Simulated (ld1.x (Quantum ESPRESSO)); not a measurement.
# A PAW potential for Rh, from input to tests

Task: generate the file, and judge it by its errors in other configurations, its logarithmic derivatives, its ghosts and its cutoff.

Method: ld1.x (Quantum ESPRESSO) 7.5, LDA (PW92), scalar-relativistic.

### Step 1. Starting point

The settings as typed:

* element: rhodium (Rh, Z = 45)
* type: PAW
* frozen core: [Kr]
* valence charge: 9
* reference configuration: 4d8 5s1 5p0
* partial waves: 5s (bound): rcut 2.25, rcutus 2.75 bohr; 5s channel at 1.2 Ry: rcut 2.25, rcutus 2.75 bohr; 5p (bound, empty): rcut 2.30, rcutus 2.55 bohr; 5p channel at 1.6 Ry: rcut 2.30, rcutus 2.55 bohr; 4d (bound): rcut 2.00, rcutus 2.15 bohr; 4d channel at 3.6 Ry: rcut 2.00, rcutus 2.15 bohr
* local potential: all-electron potential smoothed inside 1.75 bohr (lloc = -1)
* core correction: Bessel-smoothed model core inside 1.15 bohr
* augmentation charge: BESSEL, radius 2.15 bohr

The nodes and maxima of the atom's own shells, from an earlier all-electron run, set the scale for the radii.

All-electron outer shells of the reference configuration (LDA (PW92), scalar-relativistic, ld1.x):

```tsv
shell	level (eV)	outermost node (bohr)	outermost maximum (bohr)
4s	-82.55	0.47	0.88
4p	-50.53	0.47	0.94
4d	-6.15	0.46	1.15
5s	-4.59	1.19	2.63
5p	-0.97	1.35	3.78
```

### Step 2. Generation

The input, Rh.in:

```
 &input
   title='Rh', zed=45., rel=1, dft='PW', iswitch=3,
   config='[Kr] 4d8 5s1 5p0',
   nld=3, rlderiv=3.00, eminld=-2.0, emaxld=5.0, deld=0.02
 /
 &inputp
   pseudotype=3, lpaw=.true., tm=.true., lloc=-1, rcloc=1.75,
   nlcc=.true., new_core_ps=.true., rcore=1.15,
   which_augfun='BESSEL', rmatch_augfun=2.15,
   file_pseudopw='Rh.UPF', file_wfcaegen='ae.wfc', file_wfcncgen='nc.wfc', file_beta='beta', file_chi='chi', file_wfcusgen='us.wfc'
 /
6
5S  1  0   1.00   0.00  2.25  2.75  0.0
5S  1  0   0.00   1.20  2.25  2.75  0.0
5P  2  1   0.00   0.00  2.30  2.55  0.0
5P  2  1   0.00   1.60  2.30  2.55  0.0
4D  3  2   8.00   0.00  2.00  2.15  0.0
4D  3  2   0.00   3.60  2.00  2.15  0.0
 &test
   configts(1)='4d8 5s1 5p0'
 /
```

Launch:

```bash
$ ld1.x < Rh.in > Rh.out
```

Output in Rh.out (without the banner and most projector matrices):

```text
     Program LD1 v.7.5
     --------------------------- All-electron run ----------------------------

     Rh
     scalar relativistic calculation

     atomic number is 45.00
     dft =PW   lsd =0 sic =0 latt =0  beta=0.20 tr2=1.0E-14
     Exchange-correlation= PW
                           (   1   4   0   0   0   0   0)
     mesh =1233 r(mesh) =  98.82371 a.u. xmin = -7.00 dx = 0.01250
     1 Ry =  13.60569312 eV, c = 137.03599908

     n l     nl                  e(Ry)          e(Ha)          e(eV)
     1 0     1S 1( 2.00)     -1691.1345      -845.5672    -23009.0565
     2 0     2S 1( 2.00)      -245.2353      -122.6177     -3336.5969
     2 1     2P 1( 6.00)      -219.9331      -109.9665     -2992.3419
     3 0     3S 1( 2.00)       -43.7842       -21.8921      -595.7149
     3 1     3P 1( 6.00)       -35.4662       -17.7331      -482.5421
     4 0     4S 1( 2.00)        -6.0675        -3.0338       -82.5531
     4 1     4P 1( 6.00)        -3.7140        -1.8570       -50.5322
     3 2     3D 1(10.00)       -22.1223       -11.0611      -300.9891
     4 2     4D 1( 8.00)        -0.4517        -0.2259        -6.1460
     5 0     5S 1( 1.00)        -0.3370        -0.1685        -4.5855
     5 1     5P 1( 0.00)        -0.0711        -0.0356        -0.9675

     final scf error:  8.7E-15 reached in  27 iterations

     Etot =   -9559.002682 Ry,   -4779.501341 Ha, -130056.857051 eV

     Ekin =    9897.133564 Ry,    4948.566782 Ha,  134657.362064 eV
     Encl =  -23082.383796 Ry,  -11541.191898 Ha, -314051.830480 eV
     Eh   =    3893.903589 Ry,    1946.951795 Ha,   52979.257288 eV
     Exc  =    -267.656039 Ry,    -133.828019 Ha,   -3641.645923 eV

     normalization and overlap integrals

     s(1S/1S) =  1.000000  <r> =   0.0327  <r2> =    0.0014  r(max) =   0.0211
     s(2S/2S) =  1.000000  <r> =   0.1421  <r2> =    0.0238  r(max) =   0.1201
     s(2P/2P) =  1.000000  <r> =   0.1238  <r2> =    0.0187  r(max) =   0.0959
     s(3S/3S) =  1.000000  <r> =   0.3914  <r2> =    0.1753  r(max) =   0.3520
     s(3P/3P) =  1.000000  <r> =   0.3910  <r2> =    0.1777  r(max) =   0.3433
     s(4S/4S) =  1.000000  <r> =   0.9792  <r2> =    1.0880  r(max) =   0.8766
     s(4P/4P) =  1.000000  <r> =   1.0811  <r2> =    1.3427  r(max) =   0.9449
     s(3D/3D) =  1.000000  <r> =   0.3707  <r2> =    0.1643  r(max) =   0.2918
     s(4D/4D) =  1.000000  <r> =   1.5959  <r2> =    3.1907  r(max) =   1.1541
     s(5S/5S) =  1.000000  <r> =   3.2529  <r2> =   12.2553  r(max) =   2.6336
     s(5P/5P) =  1.000000  <r> =   5.0040  <r2> =   30.1142  r(max) =   3.7842

     ------------------------ End of All-electron run ------------------------

     --------------------- Generating PAW atomic setup --------------------

      Generating local potential from pseudized AE potential:
      Matching radius rcloc =   1.7500

      Local pseudo, rcloc= 1.765 Estimated cut-off energy=     8.10 Ry

      Computing core charge for nlcc:

       r > 1.15 : true rho core
      Core charge pseudized with two Bessel functions
      Integrated core pseudo-charge :  12.01
      Wfc-us  5S rcutus= 2.769  Estimated cut-off energy=     5.89 Ry
      Wfc-us  5S rcutus= 2.769  Estimated cut-off energy=     9.38 Ry
      Wfc-us  5P rcutus= 2.569  Estimated cut-off energy=    10.64 Ry
      Wfc-us  5P rcutus= 2.569  Estimated cut-off energy=    13.11 Ry
      Wfc-us  4D rcutus= 2.156  Estimated cut-off energy=    25.18 Ry
      Wfc-us  4D rcutus= 2.156  Estimated cut-off energy=    23.07 Ry

     Required augmentation: BESSEL   radius:    2.150000
     Suggested rho cutoff for augmentation:  21.36 Ry

     Estimated PAW energy = -299.411000 Ryd

     The PAW screened D coefficients
     1.10557     1.25286     0.00000     0.00000     0.00000     0.00000
     1.25286     1.45041     0.00000     0.00000     0.00000     0.00000
     0.00000     0.00000     0.09546     0.22152     0.00000     0.00000
     0.00000     0.00000     0.22152     0.51248     0.00000     0.00000
     0.00000     0.00000     0.00000     0.00000    -0.65620     0.02487
     0.00000     0.00000     0.00000     0.00000     0.02487     0.59689

     The PAW descreened D coefficients (US)
     0.11617     0.15763     0.00000     0.00000     0.00000     0.00000
     0.15763     0.22551     0.00000     0.00000     0.00000     0.00000
     0.00000     0.00000     0.09162     0.15436     0.00000     0.00000
     0.00000     0.00000     0.15436     0.26210     0.00000     0.00000
     0.00000     0.00000     0.00000     0.00000     1.45873     1.69110
     0.00000     0.00000     0.00000     0.00000     1.69110     1.42373

     ------------------- End of pseudopotential generation -------------------

     [... the all-electron block is printed once more ...]


     Computing logarithmic derivative in   3.00299
     Computing logarithmic derivative in   3.00299
     Computing the partial wave expansion
     R is outside the sphere for l=    0 j= 0.00
     R is outside the sphere for l=    0 j= 0.00
     R is outside the sphere for l=    1 j= 0.00
     R is outside the sphere for l=    1 j= 0.00
     R is outside the sphere for l=    2 j= 0.00
     R is outside the sphere for l=    2 j= 0.00

     ---------------------- Testing the pseudopotential ----------------------

     Rh
     scalar relativistic calculation

     atomic number is 45.00   valence charge is  9.00
     dft = SLA  PW   NOGX NOGC   lsd =0 sic =0 latt =0  beta=0.20 tr2=1.0E-14
     mesh =1233 r(mesh) =  98.82371 xmin = -7.00 dx = 0.01250

     n l     nl             e AE (Ry)        e PS (Ry)    De AE-PS (Ry)
     3 2     4D   1( 8.00)       -0.45172       -0.45173        0.00000
     1 0     5S   1( 1.00)       -0.33703       -0.33703        0.00000
     2 1     5P   1( 0.00)       -0.07111       -0.07111       -0.00000

     eps = 2.0E-17  iter =  4

     Etot =   -9559.002682 Ry,   -4779.501341 Ha, -130056.857051 eV
     Etotps =  -299.410994 Ry,    -149.705497 Ha,   -4073.694099 eV

     Ekin =     100.970304 Ry,      50.485152 Ha,    1373.770969 eV
     Encl =    -175.386491 Ry,     -87.693245 Ha,   -2386.254769 eV
     Ehrt =      42.661221 Ry,      21.330610 Ha,     580.435478 eV
     Ecxc =    -267.656028 Ry,    -133.828014 Ha,   -3641.645777 eV
     (Ecc =     -20.625173 Ry,     -10.312586 Ha,    -280.619774 eV)

     ---------------------- End of pseudopotential test ----------------------
```

Wall time 2.4 s (1 thread of Neoverse-V1, shared host). This counts the later configuration tests of the new file too.

Partial waves on a coarse radial grid (AE all-electron, PS pseudo):

```csv
r (bohr),5p AE,5p PS
0.138,-0.0109,0.0010
0.275,0.1026,0.0039
0.413,0.0397,0.0090
0.550,-0.0704,0.0165
0.688,-0.1459,0.0266
0.825,-0.1696,0.0396
0.963,-0.1518,0.0559
1.100,-0.1083,0.0753
1.238,-0.0510,0.0981
1.375,0.0106,0.1238
1.513,0.0721,0.1525
1.650,0.1297,0.1831
1.788,0.1830,0.2155
1.925,0.2304,0.2483
2.062,0.2724,0.2809
2.200,0.3094,0.3126
2.338,0.3414,0.3422
2.475,0.3686,0.3687
2.613,0.3918,0.3918
2.750,0.4110,0.4110
2.888,0.4270,0.4270
3.025,0.4397,0.4397
3.162,0.4496,0.4496
3.300,0.4572,0.4572
3.438,0.4624,0.4624
3.575,0.4657,0.4657
```

### Step 3. Configuration tests

The input, Rh.test.in:

```
 &input
   title='Rh', zed=45., rel=1, dft='PW', iswitch=2,
   config='[Kr] 4d8 5s1 5p0'
 /
 &test
   file_pseudo='Rh.UPF', nconf=10,
   configts(1)='4d8 5s1 5p0',
   configts(2)='4d8 5s0 5p0',
   configts(3)='4d7 5s0 5p0',
   configts(4)='4d6 5s0 5p0',
   configts(5)='4d8 5s0.5 5p0',
   configts(6)='4d5 5s0 5p0',
   configts(7)='4d7 5s2 5p0',
   configts(8)='4d8 5s0 5p1',
   configts(9)='4d8 5s1 5p0', lsdts(9)=1,
   configts(10)='4d8 5s0 5p0', lsdts(10)=1
 /
```

Launch:

```bash
$ ld1.x < Rh.test.in > Rh.test.out
```

Rh.test.out, the pseudopotential blocks, each with the warnings that came before it:

```text
     ---------------------- Testing the pseudopotential ----------------------

     Rh
     scalar relativistic calculation

     atomic number is 45.00   valence charge is  9.00
     dft =SLA  PW   NOGX NOGC   lsd =0 sic =0 latt =0  beta=0.20 tr2=1.0E-14
     mesh =1233 r(mesh) =  98.82371 xmin = -7.00 dx = 0.01250

     n l     nl             e AE (Ry)        e PS (Ry)    De AE-PS (Ry)
     3 2     4D   1( 8.00)       -0.45172       -0.45173        0.00000
     1 0     5S   1( 1.00)       -0.33703       -0.33703        0.00000
     2 1     5P   1( 0.00)       -0.07111       -0.07111       -0.00000

     eps = 2.0E-17  iter =  4

     Etot =   -9559.002682 Ry,   -4779.501341 Ha, -130056.857051 eV
     Etotps =  -299.410994 Ry,    -149.705497 Ha,   -4073.694099 eV

     Ekin =     100.970304 Ry,      50.485152 Ha,    1373.770969 eV
     Encl =    -175.386491 Ry,     -87.693245 Ha,   -2386.254769 eV
     Ehrt =      42.661221 Ry,      21.330610 Ha,     580.435478 eV
     Ecxc =    -267.656028 Ry,    -133.828014 Ha,   -3641.645777 eV
     (Ecc =     -20.625173 Ry,     -10.312586 Ha,    -280.619774 eV)

     ---------------------- End of pseudopotential test ----------------------

     Warning: n=2, l=1 expected 0 nodes, found 1
     ---------------------- Testing the pseudopotential ----------------------

     Rh
     [...]
     n l     nl             e AE (Ry)        e PS (Ry)    De AE-PS (Ry)
     3 2     4D   1( 8.00)       -1.01787       -1.01729       -0.00058
     1 0     5S   1( 0.00)       -0.81653       -0.81681        0.00029
     2 1     5P   1( 0.00)       -0.46537       -0.47626        0.01089  !

     eps = 5.5E-15  iter =  7

     Etot =   -9558.430602 Ry,   -4779.215301 Ha, -130049.073508 eV
     Etotps =  -298.838647 Ry,    -149.419324 Ha,   -4065.906926 eV
     dEtot_ae =       0.572080 Ry
     dEtot_ps =       0.572347 Ry,   Delta E=      -0.000267 Ry

     [...]
     ---------------------- End of pseudopotential test ----------------------

     ---------------------- Testing the pseudopotential ----------------------

     Rh
     [...]
     n l     nl             e AE (Ry)        e PS (Ry)    De AE-PS (Ry)
     3 2     4D   1( 7.00)       -1.91017       -1.91979        0.00962  !
     1 0     5S   1( 0.00)       -1.46994       -1.47157        0.00164
     2 1     5P   1( 0.00)       -1.02336       -1.00955       -0.01381  !

     eps = 3.3E-16  iter =  9

     Etot =   -9556.977687 Ry,   -4778.488843 Ha, -130029.305588 eV
     Etotps =  -297.382242 Ry,    -148.691121 Ha,   -4046.091530 eV
     dEtot_ae =       2.024995 Ry
     dEtot_ps =       2.028751 Ry,   Delta E=      -0.003756 Ry

     [...]
     ---------------------- End of pseudopotential test ----------------------

     ---------------------- Testing the pseudopotential ----------------------

     Rh
     [...]
     n l     nl             e AE (Ry)        e PS (Ry)    De AE-PS (Ry)
     3 2     4D   1( 6.00)       -2.92028       -2.95555        0.03528  !
     1 0     5S   1( 0.00)       -2.20343       -2.21208        0.00865  !
     2 1     5P   1( 0.00)       -1.67138       -1.67452        0.00313

     eps = 4.6E-16  iter =  7

     Etot =   -9554.571454 Ry,   -4777.285727 Ha, -129996.567125 eV
     Etotps =  -294.954806 Ry,    -147.477403 Ha,   -4013.064576 eV
     dEtot_ae =       4.431228 Ry
     dEtot_ps =       4.456188 Ry,   Delta E=      -0.024960 Ry

     [...]
     ---------------------- End of pseudopotential test ----------------------

     ---------------------- Testing the pseudopotential ----------------------

     Rh
     [...]
     n l     nl             e AE (Ry)        e PS (Ry)    De AE-PS (Ry)
     3 2     4D   1( 8.00)       -0.72379       -0.72349       -0.00031
     1 0     5S   1( 0.50)       -0.56988       -0.57003        0.00016
     2 1     5P   1( 0.00)       -0.25947       -0.25959        0.00012

     eps = 5.4E-16  iter =  9

     Etot =   -9558.776723 Ry,   -4779.388361 Ha, -130053.782723 eV
     Etotps =  -299.184947 Ry,    -149.592473 Ha,   -4070.618576 eV
     dEtot_ae =       0.225959 Ry
     dEtot_ps =       0.226047 Ry,   Delta E=      -0.000088 Ry

     [...]
     ---------------------- End of pseudopotential test ----------------------

     ---------------------- Testing the pseudopotential ----------------------

     Rh
     [...]
     n l     nl             e AE (Ry)        e PS (Ry)    De AE-PS (Ry)
     3 2     4D   1( 5.00)       -4.02705       -4.10628        0.07923  !
     1 0     5S   1( 0.00)       -3.00400       -3.02732        0.02332  !
     2 1     5P   1( 0.00)       -2.39350       -2.41364        0.02013  !

     eps = 6.7E-17  iter =  7

     Etot =   -9551.105574 Ry,   -4775.552787 Ha, -129949.411425 eV
     Etotps =  -291.432889 Ry,    -145.716445 Ha,   -3965.146455 eV
     dEtot_ae =       7.897108 Ry
     dEtot_ps =       7.978105 Ry,   Delta E=      -0.080997 Ry

     [...]
     ---------------------- End of pseudopotential test ----------------------

     ---------------------- Testing the pseudopotential ----------------------

     Rh
     [...]
     n l     nl             e AE (Ry)        e PS (Ry)    De AE-PS (Ry)
     3 2     4D   1( 7.00)       -0.64942       -0.65567        0.00625  !
     1 0     5S   1( 2.00)       -0.40942       -0.40887       -0.00055
     2 1     5P   1( 0.00)       -0.10682       -0.10682        0.00000

     eps = 1.6E-15  iter = 10

     Etot =   -9558.827136 Ry,   -4779.413568 Ha, -130054.468622 eV
     Etotps =  -299.232634 Ry,    -149.616317 Ha,   -4071.267395 eV
     dEtot_ae =       0.175546 Ry
     dEtot_ps =       0.178359 Ry,   Delta E=      -0.002813 Ry

     [...]
     ---------------------- End of pseudopotential test ----------------------

     ---------------------- Testing the pseudopotential ----------------------

     Rh
     [...]
     n l     nl             e AE (Ry)        e PS (Ry)    De AE-PS (Ry)
     3 2     4D   1( 8.00)       -0.57401       -0.57370       -0.00030
     1 0     5S   1( 0.00)       -0.42294       -0.42298        0.00004
     2 1     5P   1( 1.00)       -0.13778       -0.13779        0.00001

     eps = 7.9E-16  iter =  9

     Etot =   -9558.728203 Ry,   -4779.364101 Ha, -130053.122572 eV
     Etotps =  -299.136433 Ry,    -149.568216 Ha,   -4069.958506 eV
     dEtot_ae =       0.274479 Ry
     dEtot_ps =       0.274561 Ry,   Delta E=      -0.000082 Ry

     [...]
     ---------------------- End of pseudopotential test ----------------------

     ---------------------- Testing the pseudopotential ----------------------

     Rh
     [...]
     n l     nl             e AE (Ry)        e PS (Ry)    De AE-PS (Ry)
     3 2     4D   1( 5.00)       -0.49026       -0.49015       -0.00011
     1 0     5S   1( 1.00)       -0.36599       -0.36602        0.00004
     2 1     5P   1( 0.00)       -0.08705       -0.08708        0.00004
     3 2     4D   2( 3.00)       -0.39062       -0.39079        0.00017
     1 0     5S   2( 0.00)       -0.28965       -0.28970        0.00005
     2 1     5P   2( 0.00)       -0.04361       -0.04362        0.00001

     eps = 7.4E-15  iter = 10

     Etot =   -9559.071211 Ry,   -4779.535606 Ha, -130057.789442 eV
     Etotps =  -299.479385 Ry,    -149.739692 Ha,   -4074.624605 eV
     dEtot_ae =      -0.068529 Ry
     dEtot_ps =      -0.068391 Ry,   Delta E=      -0.000139 Ry

     [...]
     ---------------------- End of pseudopotential test ----------------------

     ---------------------- Testing the pseudopotential ----------------------

     Rh
     [...]
     n l     nl             e AE (Ry)        e PS (Ry)    De AE-PS (Ry)
     3 2     4D   1( 5.00)       -1.05690       -1.05614       -0.00075
     1 0     5S   1( 0.00)       -0.83454       -0.83478        0.00023
     2 1     5P   1( 0.00)       -0.47574       -0.54292        0.06718  !
     3 2     4D   2( 3.00)       -0.96975       -0.96929       -0.00046
     1 0     5S   2( 0.00)       -0.79441       -0.79472        0.00031
     2 1     5P   2( 0.00)       -0.45256       -0.45283        0.00027

     eps = 2.5E-15  iter =  9

     Etot =   -9558.474109 Ry,   -4779.237054 Ha, -130049.665445 eV
     Etotps =  -298.882019 Ry,    -149.441009 Ha,   -4066.497030 eV
     dEtot_ae =       0.528573 Ry
     dEtot_ps =       0.528975 Ry,   Delta E=      -0.000402 Ry

     [...]
     ---------------------- End of pseudopotential test ----------------------
```

Excitation and ionisation energies from 4d8 5s1 5p0, with the error of the potential. Spin-polarised rows fill open shells by Hund's rule and count from the unpolarised reference. A star marks tests that logged a warning.

```csv
valence configuration,charge,ΔE all-electron (eV),error AE − PS (meV)
4d8 5s0 5p0 *,+1,7.784,-3.6
4d7 5s0 5p0,+2,27.551,-51
4d6 5s0 5p0,+3,60.290,-340
4d8 5s0.5 5p0,+0.5,3.074,-1.2
4d5 5s0 5p0,+4,107.446,-1102
4d7 5s2 5p0,0,2.388,-38
4d8 5s0 5p1,0,3.734,-1.1
4d8 5s1 5p0 (spin-polarised),0,-0.932,-1.9
4d8 5s0 5p0 (spin-polarised),+1,7.192,-5.5
```

### Step 4. Scattering by logarithmic derivatives

Taken from the files of the generation run. The phase is arctan(r·u′/u) with u = r·R, unwrapped, with energies in Ry. A pole is an energy at which the radial function vanishes at the test radius. The pseudo phase is shifted by a multiple of π to meet the all-electron one at the reference energy. Levels narrower than the energy grid can be missing from the poles. The last column is the largest difference on the grid between −1 and +1 Ry.

```tsv
channel	radius (bohr)	reference (Ry)	poles AE	poles PS	window around the reference with phases within 0.05 rad (Ry)	largest difference near zero (rad)
s	3.00	-0.34	1.03	1.03	below 3.6	0.000
p	3.00	-0.07	2.02	0.47, 2.02	below 0.4	3.140
d	3.00	-0.45	-0.29, 3.91	-0.29, 3.91	the whole range	0.006
```

Phases (rad) along the scan:

```csv
E (Ry),p AE,p PS,s AE,s PS
-2.00,1.315,1.312,1.273,1.273
-1.52,1.270,1.267,1.194,1.194
-1.04,1.194,1.192,1.016,1.016
-0.56,1.037,1.036,0.341,0.341
-0.08,0.564,0.564,-1.030,-1.030
0.40,-0.702,-0.726,-1.409,-1.409
0.88,-1.272,-4.412,-1.543,-1.543
1.36,-1.455,-4.596,-1.621,-1.621
1.84,-1.546,-4.688,-1.685,-1.685
2.32,-1.608,-4.749,-1.754,-1.755
2.80,-1.663,-4.802,-1.855,-1.857
3.28,-1.721,-4.857,-2.059,-2.071
3.76,-1.803,-4.930,-2.725,-2.812
4.24,-1.955,-5.054,-3.956,-4.041
4.72,-2.397,-5.357,-4.366,-4.408
```

### Step 5. Plane-wave convergence, by spherical Bessel functions

This step uses the generator's waves and projectors in a separate script. Basis: spherical Bessel functions vanishing at 20 bohr, q² up to the cutoff; potential fixed at the reference.

All-electron valence levels (Ry): 5s -0.3370, 5p -0.0711, 4d -0.4517. The lowest levels of each channel (Ry) by cutoff; the last column sums, over occupied levels, occupation times the distance from the level at 400 Ry. A positive value at high cutoff is not a bound level.

```csv
cutoff (Ry),s #1,s #2,p #1,d #1,f #1,Σ f·Δε (mRy)
8,-0.3370,0.0120,-0.0710,0.0567,0.1114,4067.1
10,-0.3370,-0.2499,-0.0711,0.0473,0.1114,3992.2
12,-1.2882,-0.3370,-0.0711,-0.1462,0.1114,2444.4
18,-2.6034,-0.3370,-0.0711,-0.4438,0.1114,63.4
21,-2.7997,-0.3370,-0.0711,-0.4506,0.1114,9.4
25,-2.9072,-0.3370,-0.0711,-0.4511,0.1114,4.7
30,-2.9831,-0.3370,-0.0711,-0.4513,0.1114,3.7
40,-3.0238,-0.3370,-0.0711,-0.4517,0.1114,0.3
45,-3.0263,-0.3370,-0.0711,-0.4517,0.1114,0.3
50,-3.0274,-0.3370,-0.0711,-0.4517,0.1114,0.2
400,-3.0278,-0.3370,-0.0711,-0.4517,0.1114,0.0
```

The sum stays within 10 mRy from 21 Ry and within 1 mRy from 40 Ry. The sum leaves out empty levels, which can need more. Ghost test: ghost state, bound below the all-electron valence or empty levels of the same l: s at -41.2 eV.

### Step 6. Outcome

| quantity | value |
| --- | --- |
| cutoffs for 10 and 1 mRy, occupied levels | 21 Ry and 40 Ry |
| bound ghosts | s at -41.19 eV |
| largest test error (AE − PS), unpolarised tests | -1102 meV, for 4d5 5s0 5p0 |
| largest phase difference near zero energy, channels read | 3.140 rad |
| lowest eigenvalue of the overlap (Bessel basis) | 0.305 (s) |

In words: A bound ghost (s) makes it unfit for use: electrons can fall into a state that the atom doesn't have. By total energies transferability is poor: the largest error is 1102 meV on 107.4 eV, for 4d5 5s0 5p0. That test lies far up in energy; among those under 40 eV, nearer to bonding, the largest error is 51 meV. The potential is soft on the atom at that tolerance: the looser tolerance needs 21 Ry. The slowest occupied level is 4d: taken alone it needs 25 Ry to come within 1 mRy, against 6 Ry or less for 5s. Of the channels read, p scatters worst near zero energy, by up to 3.14 rad. A step near π is an extra or missing state, not a misfit of shape. The pseudo curves have a pole with no partner nearby in the atom's: p at 0.47 Ry. At positive energy that is a spurious or a displaced resonance. All of this concerns the isolated atom, not yet a solid.
